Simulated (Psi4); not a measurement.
# BeF2 (SMILES [F][Be][F]) at 3 levels

Aim: a comparison of 3 runs (B3LYP/6-31G*, QCISD(T)/3-21G) of BeF2. 

The results are computed with Psi4 1.11.

3 further runs of the same task are left out: 3 set aside as unsound or not needed.

### Step 1. Starting point

BeF2: 3 atoms, total charge 0, spin state singlet. SMILES: `[F][Be][F]`. The shape comes from GFN2-xTB, which is rough for such elements, and wasn't checked as a minimum.

Bond lengths: Be1–F2 1.369 Å, Be1–F3 1.369 Å. Angles: F2–Be1–F3 179.6°.

### Step 2. Energy and gradient at B3LYP/6-31G(d) (Cartesian functions) (run 1)

The input, bef2.xyz:

```xyz
3
BeF2
Be    -0.002860    -0.001640    -0.000220
F     -0.015000    -0.019520     1.368760
F      0.017860     0.021150    -1.368540
```

The input, bef2.py:

```python
import psi4

psi4.set_memory('1600 MB')
psi4.set_num_threads(1)
psi4.set_output_file('bef2.out', False)

with open('bef2.xyz') as f:
    atoms = ''.join(f.readlines()[2:])
mol = psi4.geometry('0 1\n' + atoms + 'symmetry c1\nno_reorient\nno_com')

psi4.set_options({
    'basis': '6-31G*',
    'puream': False,
    'e_convergence': 1e-09,
    'd_convergence': 1e-08,
    'scf_type': 'pk',
    'dft_radial_points': 99,
    'dft_spherical_points': 590,
})

result = psi4.gradient('b3lyp', molecule=mol)
print('gradient / Eh bohr^-1')
print(result.np.round(6))
```

Command:

```
$ python bef2.py
```

bef2.out:

```text
[...]
  Running in c1 symmetry.
[...]
  Nuclear repulsion =   43.489081223985373
[...]
  Multiplicity = 1
[...]
  Nalpha       = 11
  Nbeta        = 11
[...]
    Number of basis functions: 45
[...]
   @RKS iter   1:  -214.46101693323450   -5.77752e-01   1.42702e-02 DIIS/ADIIS
[...]
   @RKS iter   9:  -214.59255768098484   -2.61480e-12   1.19228e-09 DIIS
[...]
    Orbital Energies [Eh]
    ---------------------
    Doubly Occupied:
       1A    -24.675939     2A    -24.675848     3A     -4.058929
       4A     -1.158757     5A     -1.151149     6A     -0.466136
       7A     -0.455311     8A     -0.426158     9A     -0.426158
      10A     -0.398984    11A     -0.398984
[...]
  @RKS Final Energy:  -214.59255768098484
   => Energetics <=
    Nuclear Repulsion Energy =             43.4890812239853730
    One-Electron Energy =                -385.6914731514922892
    Two-Electron Energy =                 146.9597021577352223
    DFT Exchange-Correlation Energy =     -19.3498679112131100
    Empirical Dispersion Energy =           0.0000000000000000
    VV10 Nonlocal Energy =                  0.0000000000000000
    Total Energy =                       -214.5925576809848394
[...]
  -Total Gradient:
     Atom            X                  Y                   Z
    ------   -----------------  -----------------  -----------------
       1       -0.000160499654    -0.000089088079    -0.000358137277
       2        0.000181460355     0.000169606190    -0.008226448961
       3       -0.000021433653    -0.000080789070     0.008584588323
[...]
```

On the terminal:

```text
gradient / Eh bohr^-1
[[-1.600e-04 -8.900e-05 -3.580e-04]
 [ 1.810e-04  1.700e-04 -8.226e-03]
 [-2.100e-05 -8.100e-05  8.585e-03]]
```

It took 5.7 s on 1 thread of Intel Xeon at 2.60GHz (Ice Lake), shared host; peak memory 0.41 GiB.

### Step 3. The energy at QCISD(T)/3-21G (run 2)

The input, job.py:

```python
import psi4

psi4.set_memory(1600000000)
psi4.set_num_threads(1)
psi4.set_output_file('psi4.out', False)

molecule = psi4.geometry("""
0 1
Be    -0.002860    -0.001640    -0.000220
F     -0.015000    -0.019520     1.368760
F      0.017860     0.021150    -1.368540
no_reorient
no_com
""")

psi4.set_options({
    'scf_type': 'pk',
    'freeze_core': True,
})

e_tot, wfn = psi4.energy('qcisd(t)/3-21G', molecule=molecule, return_wfn=True)
print('E =', round(e_tot, 9))
for k, v in sorted(psi4.core.scalar_variables().items()):
    print(f'{k:45s} {v:18.10f}')
```

Command:

```
$ python job.py
```

psi4.out:

```text
[...]
  Running in c1 symmetry.
[...]
  Nuclear repulsion =   43.489081223985373
[...]
  Multiplicity = 1
[...]
  Nalpha       = 11
  Nbeta        = 11
[...]
    Number of basis functions: 27
[...]
   @RHF iter   1:  -212.45842054034227   -1.11176e+00   1.81341e-02 DIIS/ADIIS
[...]
   @RHF iter  10:  -212.54012813710003   -5.11591e-13   1.69248e-09 DIIS
[...]
  @RHF Final Energy:  -212.54012813710003
   => Energetics <=
    Nuclear Repulsion Energy =             43.4890812239853730
    One-Electron Energy =                -384.4196439602335431
    Two-Electron Energy =                 128.3904345991481648
    Total Energy =                       -212.5401281371000266
[...]
 Multipole Moments:
 ------------------------------------------------------------------------------------
     Multipole            Electronic (a.u.)      Nuclear  (a.u.)        Total (a.u.)
 ------------------------------------------------------------------------------------
 L = 1.  Multiply by 2.5417464519 to convert [e a0] to [Debye]
 Dipole X            :         -0.0370312            0.0270231           -0.0100081
 Dipole Y            :         -0.0210524            0.0153257           -0.0057267
 Dipole Z            :         -0.0029207            0.0020787           -0.0008420
 Magnitude           :                                                    0.0115614
[...]
      * MP2 total energy:                   -212.806465000899
[...]
      * MP3 total energy:                   -212.794614618555
[...]
      * QCISD total energy:                 -212.806789024572
[...]
```

It took 2.4 s on 1 thread of Intel Xeon at 2.60GHz (Ice Lake), shared host; peak memory 0.18 GiB.

### Step 4. A single-point energy at QCISD(T)/3-21G (sfX2C) (run 3)

The input, calc.inp:

```
memory 1600 mb

molecule m {
  0 1
  Be    -0.002860    -0.001640    -0.000220
  F     -0.015000    -0.019520     1.368760
  F      0.017860     0.021150    -1.368540
  no_reorient
  no_com
}

set scf_type pk
set freeze_core true
set relativistic x2c

e_tot = energy("qcisd(t)/3-21G")
```

Command:

```
$ psi4 calc.inp calc.out -n 1
```

calc.out:

```text
[...]
  Running in c1 symmetry.
[...]
  Nuclear repulsion =   43.489081223985373
[...]
  Multiplicity = 1
[...]
  Nalpha       = 11
  Nbeta        = 11
[...]
    Number of basis functions: 27
[...]
    WARNING: The X2C and Dirac Hamiltonians have substatially different eigenvalues!
             This is probably caused by the recontraction of the basis set.
[...]
   @RHF iter   1:  -212.61001849362430   -1.11251e+00   1.82615e-02 DIIS/ADIIS
[...]
   @RHF iter  10:  -212.69278109051089   -2.84217e-13   1.70319e-09 DIIS
[...]
  @RHF Final Energy:  -212.69278109051089
   => Energetics <=
    Nuclear Repulsion Energy =             43.4890812239853730
    One-Electron Energy =                -384.6048801811286353
    Two-Electron Energy =                 128.4230178666323923
    Total Energy =                       -212.6927810905108913
[...]
 Multipole Moments:
 ------------------------------------------------------------------------------------
     Multipole            Electronic (a.u.)      Nuclear  (a.u.)        Total (a.u.)
 ------------------------------------------------------------------------------------
 L = 1.  Multiply by 2.5417464519 to convert [e a0] to [Debye]
 Dipole X            :         -0.0370211            0.0270231           -0.0099980
 Dipole Y            :         -0.0210466            0.0153257           -0.0057209
 Dipole Z            :         -0.0029198            0.0020787           -0.0008411
 Magnitude           :                                                    0.0115497
[...]
      * MP2 total energy:                   -212.959259872811
[...]
      * MP3 total energy:                   -212.947388723128
[...]
      * QCISD total energy:                 -212.959584979326
[...]
```

Wall time 2.3 s (1 thread of Intel Xeon at 2.60GHz (Ice Lake), shared host); peak memory 0.18 GiB.

### Step 5. The series

| run | level | task | frozen core orbitals | energy (Eh) | HOMO energy (eV) | LUMO energy (eV) | HOMO–LUMO gap (eV) | wall time |
| --- | --- | --- | --- | --- | --- | --- | --- | --- |
| 1 | B3LYP/6-31G* (Cartesian functions) | gradient | 0 | -214.592558 | -10.86 | 0.00 | 10.86 | 5.7 s |
| 2 | QCISD(T)/3-21G | energy | 3 | -212.809985 | -16.20 | 3.42 | 19.62 | 2.4 s |
| 3 | QCISD(T)/3-21G (sfX2C) | energy | 3 | -212.962786 | -16.20 | 3.41 | 19.61 | 2.3 s |

### Step 6. Summary of results

| quantity | value |
| --- | --- |
| run 3: total energy | -212.96279 Eh |
| run 3: HOMO energy (Hartree–Fock orbitals) | -16.20 eV |
| run 3: LUMO energy (Hartree–Fock orbitals) | 3.41 eV |
| run 3: HOMO–LUMO gap (Hartree–Fock orbitals) | 19.61 eV |
| run 3: correlation energy (3 core orbitals frozen) | -270.0 mEh |
| run 3: T1 diagnostic | 0.017 |

All runs together took 10 s, the longest 5.7 s.
